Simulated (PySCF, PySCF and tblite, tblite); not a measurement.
# C3H5Cl2FO: conformers and averaged spectra, part 3 of 3

PySCF and tblite. Atoms count from 0.

### 12 Shieldings, conformer 7: PBE0/pcSseg-1

What the job is given:

```
{"job": {"xc": "PBE0", "basis": "pcSseg-1", "kind": "nmr", "pop": false}, "charge": 0, "multiplicity": 1}
O     -2.083879    -0.761314     0.539449
C     -1.053228     0.191650     0.434299
C      0.267361    -0.583113     0.386419
C      1.462823     0.326169     0.207651
F      1.352544     1.053302    -0.928339
Cl     2.967869    -0.622093     0.084225
Cl     1.629175     1.482917     1.553203
H     -2.932819    -0.308974     0.570250
H     -1.162266     0.788953    -0.481532
H     -1.056890     0.869535     1.298425
H      0.381117    -1.160186     1.303788
H      0.229389    -1.277532    -0.455613
```

What it wrote:

```text
coarse grid: 11784 points
cycle   1  E = -1211.8873316418  dE =  9.403e-01  |g| = 8.905e-01  |ddm| = 3.048e+00
cycle   2  E = -1211.6533914795  dE =  2.339e-01  |g| = 1.452e+00  |ddm| = 1.715e+00
cycle   3  E = -1212.0411949410  dE = -3.878e-01  |g| = 9.240e-02  |ddm| = 1.145e+00
cycle   4  E = -1212.0424060220  dE = -1.211e-03  |g| = 5.676e-02  |ddm| = 1.269e-01
cycle   5  E = -1212.0431128774  dE = -7.069e-04  |g| = 1.057e-02  |ddm| = 5.343e-02
cycle   6  E = -1212.0431322297  dE = -1.935e-05  |g| = 2.803e-03  |ddm| = 9.998e-03
cycle   7  E = -1212.0431337307  dE = -1.501e-06  |g| = 6.788e-04  |ddm| = 2.269e-03
final grid: 106792 points
cycle   8  E = -1212.1000681759  dE = -4.020e-05  |g| = 9.717e-03  |ddm| = 2.123e-02
cycle   9  E = -1212.1000520686  dE =  1.611e-05  |g| = 1.331e-02  |ddm| = 1.541e-02
cycle  10  E = -1212.1000855217  dE = -3.345e-05  |g| = 1.323e-03  |ddm| = 9.526e-03
cycle  11  E = -1212.1000857834  dE = -2.617e-07  |g| = 4.082e-04  |ddm| = 1.306e-03
cycle  12  E = -1212.1000858195  dE = -3.608e-08  |g| = 8.348e-05  |ddm| = 3.361e-04
cycle  13  E = -1212.1000858208  dE = -1.308e-09  |g| = 3.093e-05  |ddm| = 8.911e-05
cycle  14  E = -1212.1000858210  dE = -1.928e-10  |g| = 5.905e-06  |ddm| = 3.173e-05
converged SCF energy = -1212.1000858210

GIAO shielding tensors (ppm)
atom      isotropic    diamagn.    paramagn.     s11        s22        s33       span
  0 O      313.138     384.121     -70.984    274.781    276.133    388.498    113.717
  1 C      123.068     241.798    -118.730     98.870    104.669    165.666     66.796
  2 C      132.587     247.188    -114.601    107.168    124.869    165.723     58.556
  3 C       49.700     237.721    -188.021     40.191     48.231     60.678     20.486
  4 F      236.167     473.990    -237.823    154.218    258.450    295.834    141.616
  5 Cl     506.760    1144.294    -637.534    194.261    335.130    990.890    796.629
  6 Cl     547.503    1144.989    -597.486    233.724    428.713    980.072    746.348
  7 H       31.146      29.265       1.880     21.119     27.297     45.020     23.901
  8 H       27.519      29.221      -1.702     22.293     29.368     30.897      8.603
  9 H       27.378      28.506      -1.128     21.798     28.359     31.978     10.180
 10 H       29.023      28.635       0.389     25.811     29.402     31.857      6.046
 11 H       28.834      28.936      -0.102     24.643     29.532     32.325      7.682
```

Run time: 16 s. Hardware: 1 thread of Intel Xeon at 2.60GHz, shared host; peak memory 0.74 GiB.

In short: HOMO -8.19 eV, LUMO -0.28 eV; dipole 2.19 D.

### 13 Shieldings, conformer 8: PBE0/pcSseg-1

What the job is given:

```
{"job": {"xc": "PBE0", "basis": "pcSseg-1", "kind": "nmr", "pop": false}, "charge": 0, "multiplicity": 1}
O     -1.380451    -1.394686    -0.015128
C     -1.200057    -0.036637     0.259268
C      0.059972     0.575717    -0.379590
C      1.346521     0.101681     0.273046
F      1.345605     0.388886     1.593675
Cl     2.748057     0.959406    -0.442560
Cl     1.605657    -1.646839     0.098576
H     -1.440844    -1.530399    -0.967881
H     -2.065892     0.548702    -0.082966
H     -1.139132     0.039766     1.347308
H      0.104664     0.332913    -1.442536
H      0.017098     1.660804    -0.267238
```

What it wrote:

```text
coarse grid: 11784 points
cycle   1  E = -1211.8847897840  dE =  9.452e-01  |g| = 8.872e-01  |ddm| = 3.041e+00
cycle   2  E = -1211.6580848801  dE =  2.267e-01  |g| = 1.437e+00  |ddm| = 1.600e+00
cycle   3  E = -1212.0387207278  dE = -3.806e-01  |g| = 9.784e-02  |ddm| = 1.060e+00
cycle   4  E = -1212.0402295373  dE = -1.509e-03  |g| = 5.614e-02  |ddm| = 1.267e-01
cycle   5  E = -1212.0409050700  dE = -6.755e-04  |g| = 1.207e-02  |ddm| = 5.130e-02
cycle   6  E = -1212.0409300840  dE = -2.501e-05  |g| = 3.115e-03  |ddm| = 1.075e-02
cycle   7  E = -1212.0409319713  dE = -1.887e-06  |g| = 7.601e-04  |ddm| = 2.583e-03
final grid: 106792 points
cycle   8  E = -1212.0973047830  dE = -4.118e-05  |g| = 9.679e-03  |ddm| = 2.318e-02
cycle   9  E = -1212.0972883124  dE =  1.647e-05  |g| = 1.333e-02  |ddm| = 1.462e-02
cycle  10  E = -1212.0973220644  dE = -3.375e-05  |g| = 1.276e-03  |ddm| = 9.117e-03
cycle  11  E = -1212.0973223080  dE = -2.437e-07  |g| = 3.874e-04  |ddm| = 1.239e-03
cycle  12  E = -1212.0973223401  dE = -3.205e-08  |g| = 8.896e-05  |ddm| = 3.219e-04
cycle  13  E = -1212.0973223416  dE = -1.486e-09  |g| = 3.272e-05  |ddm| = 9.041e-05
cycle  14  E = -1212.0973223418  dE = -2.142e-10  |g| = 5.818e-06  |ddm| = 3.134e-05
converged SCF energy = -1212.0973223418

GIAO shielding tensors (ppm)
atom      isotropic    diamagn.    paramagn.     s11        s22        s33       span
  0 O      290.650     386.778     -96.128    233.420    280.272    358.259    124.840
  1 C      123.912     240.001    -116.089     94.520    115.395    161.820     67.300
  2 C      129.148     249.526    -120.379    118.008    119.333    150.101     32.093
  3 C       49.526     238.955    -189.429     37.660     49.253     61.663     24.003
  4 F      240.958     473.029    -232.071    160.691    259.046    303.137    142.446
  5 Cl     499.968    1144.720    -644.753    187.461    318.636    993.807    806.346
  6 Cl     524.263    1145.388    -621.125    230.263    392.230    950.295    720.032
  7 H       31.969      31.007       0.963     24.514     28.962     42.433     17.919
  8 H       27.561      28.012      -0.451     21.576     27.561     33.545     11.970
  9 H       27.446      27.708      -0.262     23.307     27.897     31.135      7.828
 10 H       29.449      29.940      -0.492     26.233     29.307     32.806      6.573
 11 H       29.244      29.590      -0.346     24.829     29.704     33.201      8.372
```

It took 16 s on 1 thread of Intel Xeon at 2.60GHz, shared host; peak memory 0.75 GiB.

Key values: HOMO -8.01 eV, LUMO -0.19 eV; dipole 3.18 D.

### 14 Shieldings, conformer 9: PBE0/pcSseg-1

What the job is given:

```
{"job": {"xc": "PBE0", "basis": "pcSseg-1", "kind": "nmr", "pop": false}, "charge": 0, "multiplicity": 1}
O     -1.625614     0.018738    -1.024829
C     -1.134873     0.473914     0.201589
C      0.162005    -0.219087     0.655314
C      1.289497    -0.107098    -0.356807
F      1.003167    -0.789731    -1.484241
Cl     2.784817    -0.833280     0.315939
Cl     1.634074     1.575164    -0.808896
H     -1.744078    -0.937844    -0.998234
H     -0.960005     1.543520     0.067402
H     -1.880194     0.339286     0.999989
H      0.493721     0.221697     1.594708
H     -0.021320    -1.285966     0.812040
```

What it wrote:

```text
coarse grid: 11784 points
cycle   1  E = -1211.8863219405  dE =  9.461e-01  |g| = 8.861e-01  |ddm| = 3.045e+00
cycle   2  E = -1211.6639896427  dE =  2.223e-01  |g| = 1.430e+00  |ddm| = 1.592e+00
cycle   3  E = -1212.0396034070  dE = -3.756e-01  |g| = 9.850e-02  |ddm| = 1.050e+00
cycle   4  E = -1212.0411361086  dE = -1.533e-03  |g| = 5.587e-02  |ddm| = 1.237e-01
cycle   5  E = -1212.0417860742  dE = -6.500e-04  |g| = 1.192e-02  |ddm| = 4.885e-02
cycle   6  E = -1212.0418101747  dE = -2.410e-05  |g| = 3.106e-03  |ddm| = 1.071e-02
cycle   7  E = -1212.0418120716  dE = -1.897e-06  |g| = 7.356e-04  |ddm| = 2.591e-03
final grid: 106792 points
cycle   8  E = -1212.0985651792  dE = -4.110e-05  |g| = 9.509e-03  |ddm| = 2.204e-02
cycle   9  E = -1212.0985498572  dE =  1.532e-05  |g| = 1.303e-02  |ddm| = 1.459e-02
cycle  10  E = -1212.0985815192  dE = -3.166e-05  |g| = 1.275e-03  |ddm| = 8.911e-03
cycle  11  E = -1212.0985817583  dE = -2.390e-07  |g| = 3.677e-04  |ddm| = 1.211e-03
cycle  12  E = -1212.0985817868  dE = -2.847e-08  |g| = 8.944e-05  |ddm| = 3.036e-04
cycle  13  E = -1212.0985817883  dE = -1.515e-09  |g| = 3.149e-05  |ddm| = 9.096e-05
cycle  14  E = -1212.0985817885  dE = -1.994e-10  |g| = 5.892e-06  |ddm| = 3.056e-05
converged SCF energy = -1212.0985817885

GIAO shielding tensors (ppm)
atom      isotropic    diamagn.    paramagn.     s11        s22        s33       span
  0 O      294.272     387.829     -93.556    239.576    291.645    351.595    112.019
  1 C      122.028     240.105    -118.076     95.389    114.102    156.594     61.205
  2 C      130.001     249.717    -119.716    114.246    122.662    153.094     38.848
  3 C       47.558     237.874    -190.316     39.173     48.311     55.189     16.016
  4 F      227.357     473.362    -246.005    156.768    249.129    276.174    119.406
  5 Cl     496.323    1144.742    -648.419    181.498    314.881    992.591    811.093
  6 Cl     568.501    1145.240    -576.739    255.103    473.635    976.764    721.660
  7 H       31.858      31.608       0.250     24.233     28.996     42.346     18.112
  8 H       27.225      27.526      -0.302     23.559     27.707     30.408      6.849
  9 H       27.560      27.845      -0.285     22.066     27.233     33.381     11.315
 10 H       29.527      29.475       0.052     25.703     29.630     33.249      7.546
 11 H       29.169      30.029      -0.860     25.132     29.201     33.173      8.041
```

Wall time 16 s (1 thread of Intel Xeon at 2.60GHz, shared host); peak memory 0.75 GiB.

Key values: HOMO -8.15 eV, LUMO -0.23 eV; dipole 3.02 D.

### 15 Shieldings, conformer 10: PBE0/pcSseg-1

What the job is given:

```
{"job": {"xc": "PBE0", "basis": "pcSseg-1", "kind": "nmr", "pop": false}, "charge": 0, "multiplicity": 1}
O      2.177077    -0.202301    -0.362348
C      0.967570    -0.182916     0.358018
C     -0.143452     0.129611    -0.643483
C     -1.520404     0.190119    -0.021027
F     -2.445832     0.470326    -0.966364
Cl    -1.636096     1.468380     1.217072
Cl    -1.985616    -1.363857     0.719708
H      2.901737    -0.396104     0.240576
H      0.777928    -1.156178     0.830616
H      0.989843     0.588594     1.139562
H      0.065802     1.091169    -1.117424
H     -0.147359    -0.637530    -1.420933
```

What it wrote:

```text
coarse grid: 11784 points
cycle   1  E = -1211.8882822246  dE =  9.457e-01  |g| = 8.921e-01  |ddm| = 3.031e+00
cycle   2  E = -1211.6529729661  dE =  2.353e-01  |g| = 1.458e+00  |ddm| = 1.691e+00
cycle   3  E = -1212.0423989707  dE = -3.894e-01  |g| = 9.396e-02  |ddm| = 1.122e+00
cycle   4  E = -1212.0436665555  dE = -1.268e-03  |g| = 5.659e-02  |ddm| = 1.221e-01
cycle   5  E = -1212.0443472359  dE = -6.807e-04  |g| = 1.082e-02  |ddm| = 5.035e-02
cycle   6  E = -1212.0443674262  dE = -2.019e-05  |g| = 2.809e-03  |ddm| = 1.010e-02
cycle   7  E = -1212.0443689224  dE = -1.496e-06  |g| = 6.786e-04  |ddm| = 2.292e-03
final grid: 106792 points
cycle   8  E = -1212.0999337221  dE = -3.769e-05  |g| = 9.606e-03  |ddm| = 2.254e-02
cycle   9  E = -1212.0999177318  dE =  1.599e-05  |g| = 1.319e-02  |ddm| = 1.523e-02
cycle  10  E = -1212.0999504932  dE = -3.276e-05  |g| = 1.370e-03  |ddm| = 9.415e-03
cycle  11  E = -1212.0999507692  dE = -2.760e-07  |g| = 3.888e-04  |ddm| = 1.249e-03
cycle  12  E = -1212.0999508000  dE = -3.075e-08  |g| = 8.139e-05  |ddm| = 2.949e-04
cycle  13  E = -1212.0999508012  dE = -1.200e-09  |g| = 3.084e-05  |ddm| = 8.630e-05
cycle  14  E = -1212.0999508014  dE = -2.037e-10  |g| = 5.696e-06  |ddm| = 3.136e-05
converged SCF energy = -1212.0999508014

GIAO shielding tensors (ppm)
atom      isotropic    diamagn.    paramagn.     s11        s22        s33       span
  0 O      314.247     384.028     -69.780    276.592    277.143    389.007    112.415
  1 C      121.110     242.601    -121.491     97.535    103.154    162.641     65.106
  2 C      133.942     246.363    -112.421    114.411    122.565    164.851     50.440
  3 C       49.180     242.631    -193.451     40.709     46.501     60.332     19.623
  4 F      222.440     470.366    -247.927    145.538    254.235    267.546    122.008
  5 Cl     535.259    1145.404    -610.146    219.392    400.922    985.461    766.070
  6 Cl     535.280    1145.403    -610.122    219.515    400.921    985.405    765.890
  7 H       31.164      29.285       1.880     21.210     27.390     44.893     23.684
  8 H       27.394      28.667      -1.273     22.054     28.198     31.929      9.875
  9 H       27.394      28.670      -1.276     22.056     28.180     31.946      9.891
 10 H       28.948      28.655       0.293     25.552     28.401     32.891      7.339
 11 H       28.945      28.653       0.292     25.552     28.397     32.886      7.334
```

It took 16 s on 1 thread of Intel Xeon at 2.60GHz, shared host; peak memory 0.74 GiB.

This run: HOMO -8.17 eV, LUMO -0.29 eV; dipole 2.35 D.

### 16 Averages: properties at PBE0/pcSseg-1

What the job is given:

```
{"job": {"study": "conf", "smiles": "OCCC(F)(Cl)Cl", "search": {"seed": 9791, "n_embed": 150, "ff_keep": 22, "window": 3.0, "nmax": 10, "temps": [180, 230, 298.15, 330, 400], "t_ref": 298.15, "order": 0.002}, "level": {"nmr": {"xc": "PBE0", "basis": "pcSseg-1"}}, "kind": "conf"}, "charge": 0, "multiplicity": 1}
O     -1.553978     1.186095     0.541579
C     -1.251129    -0.105375     0.098171
C      0.040698    -0.172265    -0.740268
C      1.297905    -0.133065     0.107663
F      1.324654     0.970584     0.894280
Cl     2.758070    -0.082608    -0.919732
Cl     1.414777    -1.546888     1.190687
H     -0.870195     1.493553     1.148298
H     -1.185338    -0.812755     0.935418
H     -2.090436    -0.396107    -0.537645
H      0.056101    -1.088200    -1.328892
H      0.060070     0.686346    -1.415587
```

What it wrote:

```text
conformer  sym    E(xTB)   E(DFT)   G(298.15 K)  weight  dipole/D
    1     C1      0.000    0.322    0.290   0.2183    1.045
    2     C1      0.014    0.000    0.000   0.3564    1.276
    3     C1      0.056    0.366    0.339   0.2009    0.966
    4     C1      0.801    1.579    1.250   0.0432    2.009
    5     C1      0.826    1.511    1.200   0.0470    1.816
    6     C1      1.385    2.631    2.461   0.0056    3.068
    7     C1      1.809    1.501    0.928   0.0744    2.187
    8     C1      1.573    3.017    2.836   0.0030    3.176
    9     C1      1.626    2.240    2.062   0.0110    3.023
   10     Cs      1.776    1.424    1.292   0.0403    2.352

mean shielding (ppm) by class
class atoms           180 K      230 K   298.15 K      330 K      400 K
  0 O  0            293.665    294.728    296.101    296.645      297.6
  1 C  1            123.042    123.053    123.025    123.007    122.969
  2 C  2            129.749     129.92    130.115    130.188    130.313
  3 C  3             45.737     46.055     46.459     46.621     46.914
  4 F  4            232.088    231.545    231.113     230.98     230.78
  5 Cl 5,6          527.716    528.054    528.371    528.476    528.636
  6 H  7              30.18     30.232     30.334     30.383      30.48
  7 H  8,9           27.479     27.481     27.481     27.481     27.479
  8 H  10,11         29.135     29.128     29.122      29.12     29.118
```

The search (ETKDG and KDG, MMFF94s, GFN2-xTB) embedded 150 structures, kept 14 distinct ones after the force field and 13 after xTB; 10 were carried on (window 3.0 kcal/mol at the search's own energies). Energies: PBE0/pcSseg-1 with D3(BJ).

Conformer by conformer (298 K):

| no. | group | mirror pair | ΔE xTB | ΔE DFT | ΔG | weight (%) | μ (D) | H7–O0–C1–C2 (°) | O0–C1–C2–C3 (°) | C1–C2–C3–Cl5 (°) | A, B, C (GHz) |
| --- | --- | --- | --- | --- | --- | --- | --- | --- | --- | --- | --- |
| 1 | C1 | yes | 0.00 | 0.32 | 0.29 | 21.8 | 1.04 | -64 | 84 | 63 | 2.15, 1.40, 1.18 |
| 2 | C1 | yes | 0.01 | 0.00 | 0.00 | 35.6 | 1.28 | -64 | 78 | -176 | 2.46, 1.26, 1.05 |
| 3 | C1 | yes | 0.06 | 0.37 | 0.34 | 20.1 | 0.97 | -65 | 87 | -58 | 2.61, 1.24, 1.07 |
| 4 | C1 | yes | 0.80 | 1.58 | 1.25 | 4.3 | 2.01 | 65 | 176 | -176 | 2.47, 1.11, 0.94 |
| 5 | C1 | yes | 0.83 | 1.51 | 1.20 | 4.7 | 1.82 | 65 | 179 | 62 | 2.18, 1.20, 1.03 |
| 6 | C1 | yes | 1.39 | 2.63 | 2.46 | 0.6 | 3.07 | -58 | -64 | 67 | 2.07, 1.47, 1.24 |
| 7 | C1 | yes | 1.81 | 1.50 | 0.93 | 7.4 | 2.19 | -180 | 177 | -178 | 2.47, 1.11, 0.94 |
| 8 | C1 | yes | 1.57 | 3.02 | 2.84 | 0.3 | 3.18 | -59 | -71 | -176 | 2.64, 1.27, 1.08 |
| 9 | C1 | yes | 1.63 | 2.24 | 2.06 | 1.1 | 3.02 | 55 | 57 | 176 | 2.53, 1.28, 1.09 |
| 10 | Cs | no | 1.78 | 1.42 | 1.29 | 4.0 | 2.35 | 180 | -180 | 61 | 2.18, 1.20, 1.03 |

Energies in kcal/mol. ΔG holds xTB vibrations and rotation, symmetry numbers and mirror pairs.

Weights (%) by temperature:

| no. | 180 K | 230 K | 298 K | 330 K | 400 K |
| --- | --- | --- | --- | --- | --- |
| 2 | 50.2 | 42.9 | 35.6 | 33.0 | 28.5 |
| 1 | 23.5 | 23.3 | 21.8 | 21.0 | 19.4 |
| 3 | 19.6 | 20.5 | 20.1 | 19.6 | 18.5 |
| 7 | 2.5 | 4.6 | 7.4 | 8.5 | 10.4 |
| 5 | 1.4 | 2.8 | 4.7 | 5.5 | 6.8 |
| 4 | 1.1 | 2.5 | 4.3 | 5.1 | 6.6 |

How the weights hang on the way they are made:

| scheme | 2 | 1 | 3 | 7 | 5 | 4 | mean μ (D) |
| --- | --- | --- | --- | --- | --- | --- | --- |
| DFT free energy | 36 | 22 | 20 | 7 | 5 | 4 | 1.37 |
| DFT energy, symmetry counted | 41 | 24 | 22 | 3 | 3 | 3 | 1.27 |
| DFT energy alone | 40 | 23 | 22 | 3 | 3 | 3 | 1.29 |
| xTB energy, symmetry counted | 26 | 27 | 25 | 1 | 7 | 7 | 1.36 |
| xTB free energy | 22 | 24 | 22 | 3 | 10 | 10 | 1.45 |
| lowest conformer only | 100 | 0 | 0 | 0 | 0 | 0 | 1.28 |
| equal weights | 10 | 10 | 10 | 10 | 10 | 10 | 2.09 |
| conformers found from three starts alone | 0 | 0 | 0 | 0 | 0 | 52 | 2.17 |

Shifts against references run at the same level (35Cl HCl 950, 13C TMS 186.9, 19F CFCl3 170.9, 17O H2O 336.1, 1H TMS 31.72 ppm of shielding), by class of atoms, at 298 K:

| atoms | environment | no. 2 | no. 1 | no. 3 | average |
| --- | --- | --- | --- | --- | --- |
| C3 | fully substituted sp3 carbon bonded to 2 Cl and F | 141.8 | 142.3 | 139.6 | 140.5 |
| C1 | sp3 CH2 bonded to O | 64.6 | 63.4 | 62.5 | 63.9 |
| C2 | sp3 CH2 | 57.9 | 55.7 | 57.7 | 56.8 |
| H8, H9 | hydrogen on an sp3 CH2 bonded to O | 4.28 | 4.22 | 4.14 | 4.24 |
| H10, H11 | hydrogen on an sp3 CH2 | 2.56 | 2.55 | 2.62 | 2.59 |
| H7 | hydrogen on an alcohol oxygen | 1.19 | 2.10 | 2.14 | 1.38 |
| O0 | alcohol oxygen | 43.9 | 41.5 | 45.3 | 40.0 |
| F4 | fluorine on an sp3 carbon | -67.6 | -46.7 | -62.7 | -60.2 |
| Cl5, Cl6 | chlorine bonded to C | 425 | 414 | 425 | 421 |

Effective distances for nuclear Overhauser effects, ⟨r⁻⁶⟩^(−1/6) over all pairs of two classes (Å): H7···H8 2.47; H8···H10 2.60; H7···H10 3.03.

### 17 Results

What follows sums up all 3 parts.

| quantity | value |
| --- | --- |
| conformers | 10; the first in weight is no. 2 (C1), 36 % at 298 K |
| root-mean-square dipole | 1.45 D |
| averaged 13C shifts (PBE0/pcSseg-1) | 140.5, 63.9, 56.8 ppm |
| averaged 1H shifts (PBE0/pcSseg-1) | 4.24, 2.59, 1.38 ppm |
| averaged 19F shifts (PBE0/pcSseg-1) | -60.2 ppm |

In words: Conformer 2 leads with 36 % at 298 K, and its share goes from 50 % at 180 K to 28 % at 400 K. xTB puts no. 1 lowest, DFT no. 2. Among conformers over 5 %, H7 differs by 1.57 ppm, while the average moves by 0.30 ppm from 180 to 400 K. Protons on O, N, S or Se exchange and bind to solvent, so their values hold for the lone molecule only.
